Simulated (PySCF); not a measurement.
# Ce(HCOO)4: forces at shaken geometries

How stiff is Ce(HCOO)4? Its atoms are displaced at random by several amounts. The species was built from a template and needn't be a known compound.

Computed with PySCF 2.14.0. Level: BP86, Ce lcecp-2-SVP with ECP46, O def2-SVP, C def2-SVP, H def2-SVP; scalar-relativistic core potentials, no spin–orbit coupling.

3 further runs of the same task are left out: 2 for a known fault of the program, 1 that didn't finish.

## 1. The system as given

17 atoms, charge 0, spin multiplicity 1.

Angles: O2–Ce1–O3 55.2°, O2–Ce1–C4 27.7°, O2–Ce1–O6 77.4°, O2–Ce1–O7 97.2°, O2–Ce1–C8 87.6°, O2–Ce1–O10 90.7°, O2–Ce1–O11 138.5°, O2–Ce1–C12 115.1°, O2–Ce1–O14 97.2°, O2–Ce1–O15 140.9°, O2–Ce1–C16 120.3°, O3–Ce1–C4 27.5°, O3–Ce1–O6 128.4°, O3–Ce1–O7 140.9°, O3–Ce1–C8 142.6°, O3–Ce1–O10 76.0°, O3–Ce1–O11 90.7°, O3–Ce1–C12 82.0° and more.

Coordinates:

```xyz
17

Ce    0.0000    0.0000    0.0000
O     0.8447    0.7149    2.1112
O     1.8915    1.4477    0.2989
C     1.7927    1.3807    1.5669
H     2.5403    1.9053    2.2121
O    -1.8916   -0.2988    1.4476
O    -0.8446   -2.1113    0.7149
C    -1.7927   -1.5669    1.3807
H    -2.5404   -2.2122    1.9052
O     1.8915   -1.4477   -0.2989
O     0.8447   -0.7149   -2.1112
C     1.7927   -1.3807   -1.5669
H     2.5403   -1.9053   -2.2121
O    -0.8446    2.1113   -0.7149
O    -1.8916    0.2988   -1.4476
C    -1.7927    1.5669   -1.3807
H    -2.5404    2.2122   -1.9052
```

Formal oxidation states: Ce +4. Ligands: HCOO is formate. The 4f shell is empty and lies in the core potential. An earlier session relaxed this geometry at BP86, Ce lcecp-2-SVP with ECP46, O def2-SVP, C def2-SVP, H def2-SVP (singlet, point group S4).

Its energy there is -795.038448 Eh.

## 2. Atoms moved at random, σ = 0.15 Å

The input, run.py (the lines that set the calculation):

```python
mol = gto.M(atom='''
Ce    -0.22427    -0.09755    -0.12442
O      0.92228     0.49071     2.20100
O      1.78193     1.51354     0.34406
C      1.91233     1.46317     1.59762
H      2.57750     1.83484     1.98441
O     -1.80733    -0.31459     1.37588
O     -0.95624    -2.14883     0.92591
C     -1.79675    -1.59847     1.31238
H     -2.37684    -2.04928     1.71879
O      2.06976    -1.44835    -0.01082
O      0.87151    -0.74227    -1.97777
C      1.68044    -1.29128    -1.57672
H      2.73721    -1.87386    -2.30483
O     -0.99135     1.99162    -0.58519
O     -1.92181     0.42478    -1.52571
C     -2.09383     1.71536    -1.36501
H     -2.38453     2.13048    -1.98959''',
    basis={'Ce': 'lcecp-2-SVP', 'O': 'def2-SVP', 'C': 'def2-SVP', 'H': 'def2-SVP'},
    ecp={'Ce': 'lcecp-2-SVP'},
    charge=0, spin=0)
mf = dft.RKS(mol, xc='B88,P86')
mf.grids.atom_grid = (50, 194)  # f atoms: unpruned, at least (60, 302)
mf = mf.density_fit()  # fitting sets: Ce AutoAux, O def2-universal-JKFIT, C def2-universal-JKFIT, H def2-universal-JKFIT
mf.conv_tol = 1e-08; mf.max_cycle = 55
mf.kernel(dm0)  # dm0: the density of the relaxed state
```

Started as:

```sh
$ OMP_NUM_THREADS=4 python run.py
```

Output:

```text
init E= -794.383281198486
cycle= 1 E= -793.967592259136  delta_E= 0.416  |g|=  1.4  |ddm|= 2.36
cycle= 2 E= -782.466863303777  delta_E= 11.5  |g|= 5.11  |ddm|=  5.9
cycle= 3 E= -793.951321943106  delta_E= -11.5  |g|= 1.41  |ddm|= 5.69
cycle= 4 E= -794.339346455917  delta_E= -0.388  |g|= 0.54  |ddm|=  1.5
cycle= 5 E= -793.531259340166  delta_E= 0.808  |g|= 1.75  |ddm|= 2.17
cycle= 6 E= -794.382193290839  delta_E= -0.851  |g|= 0.304  |ddm|= 1.95
cycle= 7 E= -794.392442576045  delta_E= -0.0102  |g|= 0.233  |ddm|= 0.467
cycle= 8 E= -794.402584656744  delta_E= -0.0101  |g|= 0.0769  |ddm|= 0.218
cycle= 9 E= -794.403718677231  delta_E= -0.00113  |g|= 0.0421  |ddm|= 0.0903
cycle= 10 E= -794.404025914088  delta_E= -0.000307  |g|= 0.0215  |ddm|= 0.0367
cycle= 11 E= -794.404127263212  delta_E= -0.000101  |g|= 0.00637  |ddm|= 0.0221
cycle= 12 E= -794.404124169449  delta_E= 3.09e-06  |g|= 0.00762  |ddm|= 0.0108
cycle= 13 E= -794.404135545207  delta_E= -1.14e-05  |g|= 0.00254  |ddm|= 0.00738
cycle= 14 E= -794.404136946137  delta_E= -1.4e-06  |g|= 0.000834  |ddm|= 0.00237
cycle= 15 E= -794.404136955197  delta_E= -9.06e-09  |g|= 0.000418  |ddm|= 0.000885
cycle= 16 E= -794.404136939801  delta_E= 1.54e-08  |g|= 7.62e-05  |ddm|= 0.000355
cycle= 17 E= -794.404136939969  delta_E= -1.68e-10  |g|= 6.48e-05  |ddm|= 0.000112
Extra cycle  E= -794.404136932545  delta_E= 7.42e-09  |g|= 0.00019  |ddm|= 0.000263
converged SCF energy = -794.404136932545
```

It took 22 s on 4 threads of Intel Xeon Platinum 8488C (Sapphire Rapids), shared host.

Read off: E = -794.404137 Eh (+17.260 eV from the relaxed state), frontier levels not given, since the 4f levels lie in the core, Mulliken charge on Ce1 +1.29 e, largest force component 23.650 eV/Å. The large-core potential holds the 4f shell empty.

| atom | Fx | Fy | Fz (eV/Å) |
| --- | --- | --- | --- |
| Ce1 | 3.650 | 2.127 | 4.581 |
| O2 | 3.321 | 3.918 | -2.144 |
| O3 | -0.026 | 0.632 | -0.186 |
| C4 | -18.749 | -13.225 | -8.486 |
| H5 | 13.690 | 7.871 | 9.037 |
| O6 | -1.431 | 2.206 | -0.014 |
| O7 | 17.815 | -11.557 | -9.515 |
| C8 | -2.574 | 18.085 | 0.623 |
| H9 | -15.372 | -9.858 | 9.683 |
| O10 | -3.462 | 1.366 | -5.879 |
| O11 | -17.183 | 11.070 | -10.418 |
| C12 | 23.650 | -14.405 | 11.708 |
| H13 | -2.904 | 1.417 | 1.674 |
| O14 | -3.212 | 3.844 | -0.636 |
| O15 | -4.051 | -0.643 | -1.912 |
| C16 | 17.392 | -17.224 | 20.619 |
| H17 | -10.553 | 14.375 | -18.734 |

## 3. Atoms moved at random, σ = 0.03 Å

The input, run.py (the lines that set the calculation):

```python
mol = gto.M(atom='''
Ce     0.04394    -0.01990    -0.00186
O      0.81038     0.70656     2.10543
O      1.90934     1.42657     0.30266
C      1.80495     1.39196     1.58709
H      2.53098     1.87148     2.20881
O     -1.86900    -0.27796     1.45785
O     -0.86745    -2.08916     0.69093
C     -1.80008    -1.55019     1.39540
H     -2.55136    -2.31425     1.88248
O      1.84839    -1.41295    -0.30319
O      0.86564    -0.68727    -2.10145
C      1.80005    -1.39639    -1.59011
H      2.55912    -1.88785    -2.19286
O     -0.82686     2.12409    -0.70851
O     -1.83430     0.30007    -1.40292
C     -1.81968     1.57304    -1.40487
H     -2.60406     2.24215    -1.92489''',
    basis={'Ce': 'lcecp-2-SVP', 'O': 'def2-SVP', 'C': 'def2-SVP', 'H': 'def2-SVP'},
    ecp={'Ce': 'lcecp-2-SVP'},
    charge=0, spin=0)
mf = dft.RKS(mol, xc='B88,P86')
mf.grids.atom_grid = (50, 194)  # f atoms: unpruned, at least (60, 302)
mf = mf.density_fit()  # fitting sets: Ce AutoAux, O def2-universal-JKFIT, C def2-universal-JKFIT, H def2-universal-JKFIT
mf.conv_tol = 1e-08; mf.max_cycle = 55
mf.kernel(dm0)  # dm0: the density of the relaxed state
```

Started as:

```sh
$ OMP_NUM_THREADS=4 python run.py
```

Output:

```text
init E= -794.956849558297
cycle= 1 E= -795.014612490491  delta_E= -0.0578  |g|= 0.174  |ddm|= 0.43
cycle= 2 E= -794.966809693997  delta_E= 0.0478  |g|= 0.515  |ddm|= 0.553
cycle= 3 E= -795.019958919971  delta_E= -0.0531  |g|= 0.0895  |ddm|= 0.421
cycle= 4 E= -795.021596129316  delta_E= -0.00164  |g|= 0.028  |ddm|= 0.0914
cycle= 5 E= -795.021727670707  delta_E= -0.000132  |g|= 0.0117  |ddm|= 0.0268
cycle= 6 E= -795.021751222741  delta_E= -2.36e-05  |g|= 0.00506  |ddm|= 0.0117
cycle= 7 E= -795.021756205928  delta_E= -4.98e-06  |g|= 0.00156  |ddm|= 0.00461
cycle= 8 E= -795.0217567763  delta_E= -5.7e-07  |g|= 0.000369  |ddm|= 0.0015
cycle= 9 E= -795.021756711414  delta_E= 6.49e-08  |g|= 0.000276  |ddm|= 0.000487
cycle= 10 E= -795.021756808558  delta_E= -9.71e-08  |g|= 4.67e-05  |ddm|= 0.00023
cycle= 11 E= -795.021756727039  delta_E= 8.15e-08  |g|= 1.96e-05  |ddm|= 5.06e-05
cycle= 12 E= -795.021756727105  delta_E= -6.64e-11  |g|= 7.5e-06  |ddm|= 1.86e-05
Extra cycle  E= -795.021756726995  delta_E= 1.1e-10  |g|= 2.39e-05  |ddm|= 2.56e-05
converged SCF energy = -795.021756726995
```

Run time: 18 s. Hardware: 4 threads of Intel Xeon Platinum 8488C (Sapphire Rapids), shared host.

It gives: E = -795.021757 Eh (+0.454 eV from the relaxed state), frontier levels not given, since the 4f levels lie in the core, Mulliken charge on Ce1 +1.35 e, largest force component 2.415 eV/Å. The large-core potential holds the 4f shell empty.

| atom | Fx | Fy | Fz (eV/Å) |
| --- | --- | --- | --- |
| Ce1 | -0.963 | 0.767 | 0.323 |
| O2 | 1.398 | 1.043 | -0.223 |
| O3 | 0.286 | 0.312 | 1.006 |
| C4 | -2.415 | -1.955 | -1.652 |
| H5 | 1.009 | 0.786 | 1.006 |
| O6 | -0.439 | -0.607 | 0.435 |
| O7 | 0.037 | -0.163 | 0.153 |
| C8 | -0.349 | -0.754 | -0.237 |
| H9 | 0.736 | 1.420 | -0.321 |
| O10 | 0.992 | -1.018 | -0.300 |
| O11 | 0.287 | -0.410 | -1.095 |
| C12 | -1.212 | 1.498 | 1.506 |
| H13 | 0.559 | -0.580 | -0.559 |
| O14 | -1.745 | -0.339 | -1.359 |
| O15 | -1.025 | 0.038 | -0.856 |
| C16 | 2.110 | 0.758 | 1.750 |
| H17 | 0.736 | -0.797 | 0.423 |

## 4. Atoms moved at random, σ = 0.1 Å

The input, run.py (the lines that set the calculation):

```python
mol = gto.M(atom='''
Ce     0.13293    -0.01323    -0.12329
O      0.83516     0.68923     2.19436
O      1.88991     1.38610     0.22825
C      1.98233     1.55629     1.52251
H      2.56470     1.89530     2.27262
O     -1.95067    -0.41590     1.49865
O     -0.83551    -2.12768     0.67159
C     -1.70330    -1.59734     1.11081
H     -2.60450    -2.15352     1.96286
O      1.95662    -1.50528    -0.16612
O      0.80956    -0.61204    -2.06092
C      1.78685    -1.35886    -1.48363
H      2.46077    -2.03291    -2.38144
O     -0.76280     2.26880    -0.62867
O     -2.13039     0.25882    -1.37483
C     -1.65941     1.51049    -1.35580
H     -2.77226     2.25173    -1.88694''',
    basis={'Ce': 'lcecp-2-SVP', 'O': 'def2-SVP', 'C': 'def2-SVP', 'H': 'def2-SVP'},
    ecp={'Ce': 'lcecp-2-SVP'},
    charge=0, spin=0)
mf = dft.RKS(mol, xc='B88,P86')
mf.grids.atom_grid = (50, 194)  # f atoms: unpruned, at least (60, 302)
mf = mf.density_fit()  # fitting sets: Ce AutoAux, O def2-universal-JKFIT, C def2-universal-JKFIT, H def2-universal-JKFIT
mf.conv_tol = 1e-08; mf.max_cycle = 55
mf.kernel(dm0)  # dm0: the density of the relaxed state
```

Started as:

```sh
$ OMP_NUM_THREADS=4 python run.py
```

Output:

```text
init E= -793.958754843067
cycle= 1 E= -794.411595147704  delta_E= -0.453  |g|= 1.16  |ddm|= 1.99
cycle= 2 E= -788.638320261563  delta_E= 5.77  |g|= 4.39  |ddm|= 4.56
cycle= 3 E= -794.215627035566  delta_E= -5.58  |g|= 1.43  |ddm|= 4.19
cycle= 4 E= -794.691658762468  delta_E= -0.476  |g|= 0.398  |ddm|= 1.29
cycle= 5 E= -794.665534662318  delta_E= 0.0261  |g|= 0.533  |ddm|= 0.733
cycle= 6 E= -794.720901754404  delta_E= -0.0554  |g|= 0.161  |ddm|= 0.489
cycle= 7 E= -794.725473328993  delta_E= -0.00457  |g|= 0.0582  |ddm|= 0.157
cycle= 8 E= -794.725950844782  delta_E= -0.000478  |g|= 0.0346  |ddm|= 0.0607
cycle= 9 E= -794.726184157202  delta_E= -0.000233  |g|= 0.0115  |ddm|= 0.0298
cycle= 10 E= -794.726206303029  delta_E= -2.21e-05  |g|= 0.0054  |ddm|= 0.0112
cycle= 11 E= -794.7262101391  delta_E= -3.84e-06  |g|= 0.00361  |ddm|= 0.00601
cycle= 12 E= -794.726212090262  delta_E= -1.95e-06  |g|= 0.00198  |ddm|= 0.00335
cycle= 13 E= -794.726212793536  delta_E= -7.03e-07  |g|= 0.000931  |ddm|= 0.00212
cycle= 14 E= -794.726212933678  delta_E= -1.4e-07  |g|= 0.00053  |ddm|= 0.00101
cycle= 15 E= -794.726212991585  delta_E= -5.79e-08  |g|= 0.000106  |ddm|= 0.000549
cycle= 16 E= -794.726212993464  delta_E= -1.88e-09  |g|= 7.95e-05  |ddm|= 0.000168
Extra cycle  E= -794.726212984624  delta_E= 8.84e-09  |g|= 0.00022  |ddm|= 0.000234
converged SCF energy = -794.726212984624
```

Wall time 21 s (4 threads of Intel Xeon Platinum 8488C (Sapphire Rapids), shared host).

Read off: E = -794.726213 Eh (+8.496 eV from the relaxed state), frontier levels not given, since the 4f levels lie in the core, Mulliken charge on Ce1 +1.26 e, largest force component 15.640 eV/Å. The large-core potential holds the 4f shell empty.

| atom | Fx | Fy | Fz (eV/Å) |
| --- | --- | --- | --- |
| Ce1 | -3.313 | 2.250 | 4.696 |
| O2 | 4.205 | 3.184 | -3.090 |
| O3 | 2.462 | 2.223 | 2.724 |
| C4 | -9.354 | -7.686 | -3.230 |
| H5 | 3.204 | 2.280 | 2.333 |
| O6 | 2.187 | 2.132 | -2.563 |
| O7 | 12.219 | -6.330 | -7.522 |
| C8 | -15.640 | 4.432 | 12.213 |
| H9 | 1.579 | -0.499 | -2.573 |
| O10 | -0.544 | 0.779 | -4.557 |
| O11 | 2.859 | -2.038 | 0.297 |
| C12 | 1.166 | -2.162 | -1.267 |
| H13 | -1.487 | 1.776 | 2.768 |
| O14 | -1.879 | -4.952 | -2.355 |
| O15 | 4.540 | 2.923 | 1.007 |
| C16 | -5.709 | 2.992 | 0.146 |
| H17 | 3.504 | -1.303 | 0.973 |

## 5. The displacements side by side

| σ (Å) | energy rise (eV) | harmonic estimate −½ F·u (eV) | largest force component (eV/Å) |
| --- | --- | --- | --- |
| 0.15 | 17.260 | 18.056 | 23.65 |
| 0.03 | 0.454 | 0.453 | 2.42 |
| 0.1 | 8.496 | 7.687 | 15.64 |

Every displacement raises the energy. For a harmonic well the rise equals −½ F·u; the two differ by at most 10 % here (a move with σ = 0.1 Å), from anharmonicity, the grid and the small forces left at the relaxed point. The bases are small and lack diffuse functions. Spin–orbit coupling is left out.
